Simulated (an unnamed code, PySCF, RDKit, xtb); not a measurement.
# C2H7FO2Si2: ranking a sample of isomers

A sample of isomers of C2H7FO2Si2 is drawn. Aim: find which of them has the lowest free energy at 298.15 K, then its properties. The sample is small against all isomers, and the most stable one of this formula need not be in it.

The funnel: GFN2-xTB relaxations, single points with a density functional, relaxations at B3LYP/def2-SVP, harmonic vibrations (at GFN2-xTB), and a last energy at a higher level. All values are calculated.

### Step 1. Possible bonding patterns

Isomers were taken from a list of plausible structures; this is a sample, not all of them. That gives 7 candidates.

| label | SMILES | spin |
| --- | --- | --- |
| c009 | O[Si@@H]1C[C@@H](F)[SiH2]O1 | singlet |
| c289 | F[C@H]1OC[SiH2]O[SiH2]1 | singlet |
| c618 | O[SiH2]O/C([SiH3])=C/F | singlet |
| c655 | F/C=C/O[SiH2]O[SiH3] | singlet |
| c747 | O[Si@@H]1CC[Si@H](F)O1 | singlet |
| c817 | FC[C@H]1O[SiH2]O[SiH2]1 | singlet |
| c971 | FC[Si@@H]1OC[SiH2]O1 | singlet |

Candidates are built by distance geometry, with a force field where one applies, in up to four conformers (letters a to d).

### Step 2. First filter: tight binding

All 18 starts are relaxed the same way. One of them, c655d (taken from a list of plausible isomers, embedded by distance geometry and MMFF94), in full:

Contents of start.xyz:

```xyz
14
c655d
C     -1.679842     1.179859    -1.694487
C     -1.072343     2.356813    -1.561361
F     -2.644797     1.038408    -2.612044
O     -0.089893     2.699095    -0.648141
O      1.347959     0.438995    -0.239179
Si     0.572961     1.699395     0.511078
Si     2.734130     0.138191    -1.121573
H     -1.470714     0.205095    -1.189353
H     -1.314558     3.167187    -2.141303
H      1.547850     2.464490     1.309145
H     -0.461632     1.169418     1.374759
H      2.627833     0.958978    -2.389235
H      3.936763     0.598247    -0.357731
H      2.827465    -1.290143    -1.436679
```

On the command line:

```bash
xtb start.xyz --gfn 2 --opt
```

Output, shortened:

```text
* xtb version 6.7.1
[...]
          :  # basis functions                  47          :
[...]
          :  # electrons                        42          :
[...]
          :  Hamiltonian                  GFN2-xTB          :
[...]
          :  net charge                          0          :
          :  unpaired electrons                  0          :
[...]
   *** convergence criteria satisfied after 14 iterations ***
[...]
   *** GEOMETRY OPTIMIZATION CONVERGED AFTER 22 ITERATIONS ***
[...]
   *** convergence criteria satisfied after 3 iterations ***
[...]
         ::                     SUMMARY                     ::
         :::::::::::::::::::::::::::::::::::::::::::::::::::::
         :: total energy             -24.315679025004 Eh    ::
         :: gradient norm              0.000626999196 Eh/a0 ::
         :: HOMO-LUMO gap              4.834751373939 eV    ::
         ::.................................................::
         :: SCC energy               -24.515692254341 Eh    ::
         :: -> isotropic ES            0.073369081424 Eh    ::
         :: -> anisotropic ES          0.000528615556 Eh    ::
         :: -> anisotropic XC         -0.003027122157 Eh    ::
         :: -> dispersion             -0.010089779461 Eh    ::
         :: repulsion energy           0.200013229337 Eh    ::
         :: add. restraining           0.000000000000 Eh    ::
         :: total charge               0.000000000000 e     ::
         :::::::::::::::::::::::::::::::::::::::::::::::::::::
[...]
        21        2.0000           -0.4011930             -10.9170 (HOMO)
        22                         -0.2235191              -6.0823 (LUMO)
[...]
     #   Z          covCN         q      C6AA      α(0)
     1   6          2.691     0.077    26.251     8.385
     2   6          2.819     0.085    26.107     8.372
     3   9          0.787    -0.218    11.419     3.992
     4   8          1.625    -0.332    19.586     5.974
     5   8          1.540    -0.444    21.813     6.301
     6  14          3.487     0.575    99.239    19.307
     7  14          3.576     0.518    98.055    19.042
     8   1          0.926     0.062     2.178     2.308
     9   1          0.925     0.073     2.054     2.241
    10   1          0.922    -0.065     4.487     3.313
    11   1          0.920    -0.067     4.546     3.335
    12   1          0.919    -0.091     5.259     3.587
    13   1          0.919    -0.087     5.128     3.542
    14   1          0.919    -0.085     5.058     3.518
[...]
     #   Z sym  total        # sym  WBO       # sym  WBO       # sym  WBO
 ---------------------------------------------------------------------------
     1   6      3.867 --     2      1.808     3      0.967     8      0.959
     2   6      3.935 --     1      1.808     4      1.091     9      0.950
     3   9      1.088 --     1      0.967
     4   8      2.357 --     2      1.091     6      1.040
     5   8      2.354 --     6      1.124     7      1.056
     6  14      4.020 --     5      1.124     4      1.040    11      0.881
                            10      0.879
     7  14      3.796 --     5      1.056    14      0.894    13      0.894
                            12      0.894
     8   1      0.996 --     1      0.959
     9   1      0.995 --     2      0.950
    10   1      0.995 --     6      0.879
    11   1      0.995 --     6      0.881
[...]
molecular dipole:
                 x           y           z       tot (Debye)
 q only:        0.709      -0.087       0.537
   full:        0.571       0.001       0.496       1.924
molecular quadrupole (traceless):
[...]
          | TOTAL ENERGY              -24.315679025004 Eh   |
          | GRADIENT NORM               0.000626999196 Eh/α |
          | HOMO-LUMO GAP               4.834751373939 eV   |
           -------------------------------------------------
[...]
```

### Step 3. Distinct minima at GFN2-xTB

18 of the 18 relaxations converged. 18 distinct structures remain:

```csv
label,start,SMILES after,spin,energy (kcal/mol)
c747b,drawn,O[Si@@H]1CC[Si@H](F)O1,singlet,0.0
c747a,drawn,O[Si@@H]1CC[Si@H](F)O1,singlet,0.0
c817a,drawn,FC[C@H]1O[SiH2]O[SiH2]1,singlet,34.8
c817b,drawn,FC[C@H]1O[SiH2]O[SiH2]1,singlet,35.1
c817c,drawn,FC[C@H]1O[SiH2]O[SiH2]1,singlet,36.3
c009a,drawn,O[Si@@H]1C[C@@H](F)[SiH2]O1,singlet,39.9
c009b,drawn,O[Si@@H]1C[C@@H](F)[SiH2]O1,singlet,40.5
c655d,drawn,F/C=C/O[SiH2]O[SiH3],singlet,43.0
c655b,drawn,F/C=C/O[SiH2]O[SiH3],singlet,43.8
c655a,drawn,F/C=C/O[SiH2]O[SiH3],singlet,44.0
c655c,drawn,F/C=C/O[SiH2]O[SiH3],singlet,44.2
c971a,drawn,FC[Si@@H]1OC[SiH2]O1,singlet,47.1
c971b,drawn,FC[Si@@H]1OC[SiH2]O1,singlet,47.1
c289a,drawn,F[C@H]1OC[SiH2]O[SiH2]1,singlet,74.4
c618b,drawn,O[SiH2]O/C([SiH3])=C/F,singlet,81.8
c618d,drawn,O[SiH2]O/C([SiH3])=C/F,singlet,82.2
c618a,drawn,O[SiH2]O/C([SiH3])=C/F,singlet,82.4
c618c,drawn,O[SiH2]O/C([SiH3])=C/F,singlet,83.1
```

### Step 4. Screening with a density functional

A choice of the minima (the low ones first, few conformers of a pattern, up to a cap) and the lowest that fell apart get a single point at r2SCAN-D4/def2-SVP on the tight-binding geometry, and one at HF/STO-3G for comparison. The lowest singlets are also tried as triplets at the same geometry (label ending in t). The first, c747b:

Contents of input.yaml:

```yaml
crystal:
  periodic: [false, false, false]
  atoms:
    - symbol: C
      position_ang: [0.027239, 0.021324, 0.418104]
    - symbol: C
      position_ang: [1.470382, -0.040815, 0.955002]
    - symbol: F
      position_ang: [3.259205, -2.322388, 0.866899]
    - symbol: O
      position_ang: [-0.190610, -1.809605, -1.857587]
    - symbol: O
      position_ang: [0.711331, -2.605171, 0.533301]
    - symbol: Si
      position_ang: [-0.419203, -1.702125, -0.258521]
    - symbol: Si
      position_ang: [1.827816, -1.844256, 1.427206]
    - symbol: H
      position_ang: [0.313582, -2.535827, -2.219476]
    - symbol: H
      position_ang: [-1.696364, -2.263482, 0.147954]
    - symbol: H
      position_ang: [-0.078711, 0.819828, -0.314969]
    - symbol: H
      position_ang: [-0.648596, 0.265459, 1.238776]
    - symbol: H
      position_ang: [1.612330, 0.677315, 1.761440]
    - symbol: H
      position_ang: [2.162297, 0.248448, 0.160114]
    - symbol: H
      position_ang: [1.733460, -2.289822, 2.798476]
basis:
  gaussian:
    orbitals: def2-SVP
hamiltonian:
  xc: r2scan
  dispersion: d4
scf:
  lower_state_search: "off"
```

On the command line:

```bash
dft run input.yaml --threads 4 --pin off --max-ram 7830MiB --events-out events.jsonl --progress --plain --runs-dir runs
```

Output, shortened:

```text
Warning: RAYON_NUM_THREADS=4 ignored (pool sized by the plan → 4); use --threads N
Functional definition: r2SCAN
  name "r2SCAN"
[...]
1548 factors; their error is unknown
[...]
mean field -24742.03446547 eV, -909.2529958526 hartree, gradient 4.3e-6 eV, S^2 0.000000; 0 other end points of the search recorded, 0 dependent functions left out
reference -24742.03447684 eV, -909.2529962704 hartree; 36, 36 occupied and 105, 105 virtual orbitals, 1548 factors
Total energy: -24742.13008864 eV, -909.2565099394 hartree
Checks for a lower state left out: stability, starts, cluster_reference, orbital_swaps, neighbouring_geometries, increment
```

Run time: 1.9 s. Hardware: 4 threads of Arm Neoverse V2, shared host; peak memory 0.2 GiB.

Relative energies in kcal/mol, each column from its lowest structure that stays in one piece:

| label | SMILES | spin | GFN2-xTB | HF/STO-3G | r2SCAN-D4/def2-SVP |
| --- | --- | --- | --- | --- | --- |
| c747a | O[Si@@H]1CC[Si@H](F)O1 | singlet | 0.0 | 0.0 | 0.0 |
| c747b | O[Si@@H]1CC[Si@H](F)O1 | singlet | 0.0 | 0.6 | 0.4 |
| c817b | FC[C@H]1O[SiH2]O[SiH2]1 | singlet | 35.1 | 34.8 | 73.5 |
| c817a | FC[C@H]1O[SiH2]O[SiH2]1 | singlet | 34.8 | 35.0 | 75.1 |
| c747at | O[Si@@H]1CC[Si@H](F)O1 | triplet | – | – | 164.5 |
| c817bt | FC[C@H]1O[SiH2]O[SiH2]1 | triplet | – | – | 224.3 |

### Step 5. Relaxing the best candidates

3 candidates are relaxed at B3LYP/def2-SVP (chosen among the lowest in one piece, one conformer a pattern, with other spins of them). The first, c747a:

Contents of input.yaml:

```yaml
crystal:
  periodic: [false, false, false]
  atoms:
    - {symbol: C, position_ang: [2.273842, -0.478541, 3.292403]}
    - {symbol: C, position_ang: [3.000598, -0.854808, 1.986129]}
    - {symbol: F, position_ang: [2.393020, 1.259784, 0.080563]}
    - {symbol: O, position_ang: [-0.373534, 0.868924, 3.631414]}
    - {symbol: O, position_ang: [0.511182, -0.048705, 1.287986]}
    - {symbol: Si, position_ang: [0.410560, -0.346773, 2.907577]}
    - {symbol: Si, position_ang: [1.941238, -0.215861, 0.544798]}
    - {symbol: H, position_ang: [-0.430546, 1.723004, 3.208362]}
    - {symbol: H, position_ang: [-0.387548, -1.546068, 3.082507]}
    - {symbol: H, position_ang: [2.633527, 0.495874, 3.632155]}
    - {symbol: H, position_ang: [2.518941, -1.186003, 4.083534]}
    - {symbol: H, position_ang: [4.022476, -0.475516, 1.984679]}
    - {symbol: H, position_ang: [3.076545, -1.941237, 1.920792]}
    - {symbol: H, position_ang: [1.763834, -1.002194, -0.652103]}
basis:
  gaussian: {orbitals: def2-SVP}
relax: {f_tol: 0.006}
scf: {lower_state_search: "off"}
hamiltonian: {xc: {name: B3LYP}}
```

On the command line:

```bash
dft run input.yaml --threads 4 --pin off --max-ram 7830MiB --events-out events.jsonl --progress --plain --runs-dir runs
```

Output, shortened:

```text
Warning: RAYON_NUM_THREADS=4 ignored (pool sized by the plan → 4); use --threads N
[...]
Functional definition: B3LYP
  name "B3LYP"
[...]
1464 factors; integrals over basis functions are off by at most 4.2e-4 eV
[...]
mean field -24748.81460655 eV, -909.5021614417 hartree, gradient 6.9e-6 eV, S^2 0.000000; 0 other end points of the search recorded, 0 dependent functions left out
[...]
reference -24748.81487871 eV, -909.5021714432 hartree; 36, 36 occupied and 105, 105 virtual orbitals, 1464 factors
relax step   1: F+E_penalty+E_count = -24748.81460655 eV  Δ(F+E_penalty+E_count) = +0.000e0 eV  max|allowed force component| = 1.272e0 eV/Å  Δτ_max = 0.0000 Å  (15 SCF iters, accepted)
[...]
relax step   4: F+E_penalty+E_count = -24749.00964995 eV  Δ(F+E_penalty+E_count) = -4.804e-3 eV  max|allowed force component| = 1.162e-1 eV/Å  Δτ_max = 0.0311 Å  (19 SCF iters, accepted)
[...]
Atom 5 at     0.368227    -0.374249     2.881262 Å, force    -0.000158    -0.000521     0.000545 eV/Å
Atom 6 at     1.962153    -0.218820     0.518132 Å, force    -0.000572    -0.000867     0.001917 eV/Å
Atom 7 at    -0.216227     1.762329     3.422713 Å, force    -0.000163    -0.000019     0.000106 eV/Å
Atom 8 at    -0.392704    -1.597545     3.222631 Å, force    -0.000045     0.000026     0.000561 eV/Å
Atom 9 at     2.540722     0.581695     3.556308 Å, force     0.000052    -0.000815     0.000876 eV/Å
Atom 10 at     2.476617    -1.087849     4.117464 Å, force     0.000149    -0.000837     0.000003 eV/Å
Atom 11 at     4.032994    -0.525529     1.953258 Å, force     0.000044     0.000414     0.000120 eV/Å
Atom 12 at     3.014511    -1.966768     1.886505 Å, force     0.000096     0.000636     0.000280 eV/Å
Atom 13 at     1.961461    -0.995413    -0.741049 Å, force    -0.000017     0.000201    -0.000278 eV/Å
Dipole moment:     0.355317    -0.112148     0.203724 e Å
Checks for a lower state left out: stability, starts, cluster_reference, orbital_swaps, neighbouring_geometries, increment
```

It took 25 s on 4 threads of Arm Neoverse V2, shared host; peak memory 0.37 GiB.

Energy change by step (eV): 0.0000, -0.1511, -0.1902, -0.1950, -0.2022, -0.2041, -0.1943, -0.2071, -0.2080, -0.2080, -0.2080, -0.2081.

After the run. Bond lengths: C1–C2 1.558 Å, C1–Si6 1.903 Å, O4–Si6 1.657 Å, O5–Si6 1.690 Å, C2–Si7 1.885 Å, F3–Si7 1.630 Å, O5–Si7 1.666 Å, O4–H8 0.965 Å, Si6–H9 1.481 Å, C1–H10 1.105 Å, C1–H11 1.103 Å, C2–H12 1.102 Å, C2–H13 1.105 Å, Si7–H14 1.479 Å. Some angles: C1–C2–Si7 106.4°, C2–C1–Si6 108.4°, C1–Si6–O4 115.5°, C1–Si6–O5 99.1°, O4–Si6–O5 112.1°, Si6–O5–Si7 116.6°, C2–Si7–F3 110.8°, C2–Si7–O5 100.8°, F3–Si7–O5 109.0°, C1–C2–H12 112.6°.

### Step 6. After refinement

```
 label     spin  r2SCAN-D4/def2-SVP (kcal/mol)  B3LYP/def2-SVP, relaxed (kcal/mol)     time                                              note
 c747a  singlet                            0.0                                 0.0     25 s                                                  
 c817b  singlet                           73.5                                67.6     21 s                                                  
c747at  triplet                          164.5                                73.8  2.6 min  rearranged to [CH2][CH2][SiH]([F])[O][SiH][OH] ‡
```

‡ marks the bonded skeleton alone, with all bonds drawn single: no Lewis structure was assigned that passes a check against the bond lengths.

c747a: Bond lengths: C1–C2 1.558 Å, C1–Si6 1.903 Å, O4–Si6 1.657 Å, O5–Si6 1.690 Å, C2–Si7 1.885 Å, F3–Si7 1.630 Å, O5–Si7 1.666 Å, O4–H8 0.965 Å, Si6–H9 1.481 Å, C1–H10 1.105 Å, C1–H11 1.103 Å, C2–H12 1.102 Å, C2–H13 1.105 Å, Si7–H14 1.479 Å. Some angles: C1–C2–Si7 106.4°, C2–C1–Si6 108.4°, C1–Si6–O4 115.5°, C1–Si6–O5 99.1°, O4–Si6–O5 112.1°, Si6–O5–Si7 116.6°, C2–Si7–F3 110.8°, C2–Si7–O5 100.8°, F3–Si7–O5 109.0°, C1–C2–H12 112.6°.

c817b: Bond lengths: C1–C2 1.514 Å, C1–F3 1.391 Å, C2–O4 1.437 Å, O4–Si6 1.683 Å, O5–Si6 1.678 Å, C2–Si7 1.947 Å, O5–Si7 1.680 Å, C1–H8 1.105 Å, C1–H9 1.103 Å, C2–H10 1.105 Å, Si6–H11 1.484 Å, Si6–H12 1.484 Å, Si7–H13 1.485 Å, Si7–H14 1.490 Å. Some angles: C1–C2–O4 109.9°, C1–C2–Si7 113.6°, O4–C2–Si7 104.9°, C2–C1–F3 109.5°, C2–O4–Si6 117.5°, O4–Si6–O5 101.2°, Si6–O5–Si7 114.3°, C2–Si7–O5 97.8°, C1–C2–H10 108.3°, O4–C2–H10 108.1°.

c747at: Bond lengths: C1–C2 1.485 Å, O4–Si6 1.668 Å, O5–Si6 1.685 Å, C2–Si7 1.882 Å, F3–Si7 1.644 Å, O5–Si7 1.651 Å, O4–H8 0.969 Å, Si6–H9 1.500 Å, C1–H10 1.093 Å, C1–H11 1.092 Å, C2–H12 1.106 Å, C2–H13 1.106 Å, Si7–H14 1.484 Å. Some angles: C1–C2–Si7 112.6°, O4–Si6–O5 109.0°, Si6–O5–Si7 137.1°, C2–Si7–F3 108.3°, C2–Si7–O5 111.5°, F3–Si7–O5 106.1°, C1–C2–H12 112.1°, C1–C2–H13 112.0°, Si7–C2–H12 106.4°, Si7–C2–H13 106.1°.

### Step 7. Vibrations and thermal terms

The lowest few in one piece go on as finalists. In this search the thermal terms come from GFN2-xTB at its own nearest minimum. The first, c747a:

Contents of start.xyz:

```xyz
14
c747a
C      2.232125    -0.437665     3.261263
C      2.984260    -0.864634     1.964857
F      2.413234     1.296925     0.123476
O     -0.468235     0.852010     3.618729
O      0.444997    -0.172606     1.205246
Si     0.368227    -0.374249     2.881262
Si     1.962153    -0.218820     0.518132
H     -0.216227     1.762329     3.422713
H     -0.392704    -1.597545     3.222631
H      2.540722     0.581695     3.556308
H      2.476617    -1.087849     4.117464
H      4.032994    -0.525529     1.953258
H      3.014511    -1.966768     1.886505
H      1.961461    -0.995413    -0.741049
```

On the command line:

```bash
xtb start.xyz --gfn 2 --ohess tight
```

Output, shortened:

```text
* xtb version 6.7.1
[...]
          :  # basis functions                  47          :
[...]
          :  # electrons                        42          :
[...]
          :  Hamiltonian                  GFN2-xTB          :
[...]
          :  net charge                          0          :
          :  unpaired electrons                  0          :
[...]
   *** convergence criteria satisfied after 13 iterations ***
[...]
   *** GEOMETRY OPTIMIZATION CONVERGED AFTER 18 ITERATIONS ***
[...]
   *** convergence criteria satisfied after 3 iterations ***
[...]
         ::                     SUMMARY                     ::
         :::::::::::::::::::::::::::::::::::::::::::::::::::::
         :: total energy             -24.384164517246 Eh    ::
         :: gradient norm              0.000196997318 Eh/a0 ::
         :: HOMO-LUMO gap              5.789947759658 eV    ::
         ::.................................................::
         :: SCC energy               -24.576360706534 Eh    ::
         :: -> isotropic ES            0.093204373240 Eh    ::
         :: -> anisotropic ES         -0.001441762116 Eh    ::
         :: -> anisotropic XC         -0.000656489038 Eh    ::
         :: -> dispersion             -0.010250149600 Eh    ::
         :: repulsion energy           0.192196189288 Eh    ::
         :: add. restraining           0.000000000000 Eh    ::
         :: total charge               0.000000000000 e     ::
         :::::::::::::::::::::::::::::::::::::::::::::::::::::
[...]
        21        2.0000           -0.3919871             -10.6665 (HOMO)
        22                         -0.1792101              -4.8766 (LUMO)
[...]
molecular dipole:
                 x           y           z       tot (Debye)
 q only:        0.023      -0.342       0.282
   full:        0.363      -0.284       0.281       1.373
molecular quadrupole (traceless):
[...]
          | TOTAL ENERGY              -24.384164517261 Eh   |
          | TOTAL ENTHALPY            -24.280908533518 Eh   |
          | TOTAL FREE ENERGY         -24.325278551199 Eh   |
          | GRADIENT NORM               0.000196970516 Eh/α |
[...]
```

### Step 8. Thermal terms of the finalists

As xtb prints them, at 298.15 K, with its own treatment of low modes:

```csv
label,SMILES,spin,lowest mode (cm⁻¹),zero-point (kcal/mol),G − E (kcal/mol)
c747a,O[Si@@H]1CC[Si@H](F)O1,singlet,59,58.4,37.0
c817b,FC[C@H]1O[SiH2]O[SiH2]1,singlet,51,56.1,35.1
c747at,[CH2][CH2][SiH]([F])[O][SiH][OH] ‡,triplet,20,54.8,31.6
```

‡ marks the bonded skeleton alone, with all bonds drawn single: no Lewis structure was assigned that passes a check against the bond lengths.

### Step 9. The final energy

Single points at CCSD(T)/def2-SVP + MP2/def2-TZVPP - MP2/def2-SVP on the refined geometries decide the order.

c747a, CCSD(T)/def2-SVP:

Contents of input.yaml:

```yaml
crystal:
  periodic: [false, false, false]
  atoms:
    - symbol: C
      position_ang: [2.232125, -0.437665, 3.261263]
    - symbol: C
      position_ang: [2.984260, -0.864634, 1.964857]
    - symbol: F
      position_ang: [2.413234, 1.296925, 0.123476]
    - symbol: O
      position_ang: [-0.468235, 0.852010, 3.618729]
    - symbol: O
      position_ang: [0.444997, -0.172606, 1.205246]
    - symbol: Si
      position_ang: [0.368227, -0.374249, 2.881262]
    - symbol: Si
      position_ang: [1.962153, -0.218820, 0.518132]
    - symbol: H
      position_ang: [-0.216227, 1.762329, 3.422713]
    - symbol: H
      position_ang: [-0.392704, -1.597545, 3.222631]
    - symbol: H
      position_ang: [2.540722, 0.581695, 3.556308]
    - symbol: H
      position_ang: [2.476617, -1.087849, 4.117464]
    - symbol: H
      position_ang: [4.032994, -0.525529, 1.953258]
    - symbol: H
      position_ang: [3.014511, -1.966768, 1.886505]
    - symbol: H
      position_ang: [1.961461, -0.995413, -0.741049]
basis:
  gaussian: {orbitals: def2-SVP}
correlation: {method: ccsd_t, frozen_orbitals: {H: 0, Si: 5, F: 1, C: 1, O: 1}}
```

On the command line:

```bash
dft run input.yaml --threads 4 --pin off --max-ram 7830MiB --events-out events.jsonl --progress --plain --runs-dir runs
```

Output, shortened:

```text
Warning: RAYON_NUM_THREADS=4 ignored (pool sized by the plan → 4); use --threads N
Functional definition: HF
  name "HF"
[...]
1371 factors; integrals over basis functions are off by at most 1.2e-3 eV
[...]
mean field -24670.38189466 eV, -906.6198124435 hartree, gradient 2.6e-6 eV, S^2 0.000000; 0 other end points of the search recorded, 0 dependent functions left out
15 core orbitals not correlated: weight in the atoms' cores, before any rotation towards them, 1.000 or more for the frozen orbitals, at most 0.000 for the correlated occupied ones
reference -24670.38189466 eV, -906.6198124435 hartree; 21, 21 occupied and 105, 105 virtual orbitals, 1371 factors
second order -27.67762780 eV of doubles, -0.00000000 eV of singles
cycle   1  -28.24725273 eV  change   -5.7e-1 eV  update   1.2e-1
[...]
cycle   9  -29.07336245 eV  change   -2.8e-6 eV  update   1.4e-5
perturbative correction -0.72273723 eV, -0.0265601033 hartree
Total energy: -24700.17799434 eV, -907.7147989100 hartree
```

Wall time 23 s (4 threads of Arm Neoverse V2, shared host); peak memory 1.1 GiB.

(Part 1 of 2 ends here.)
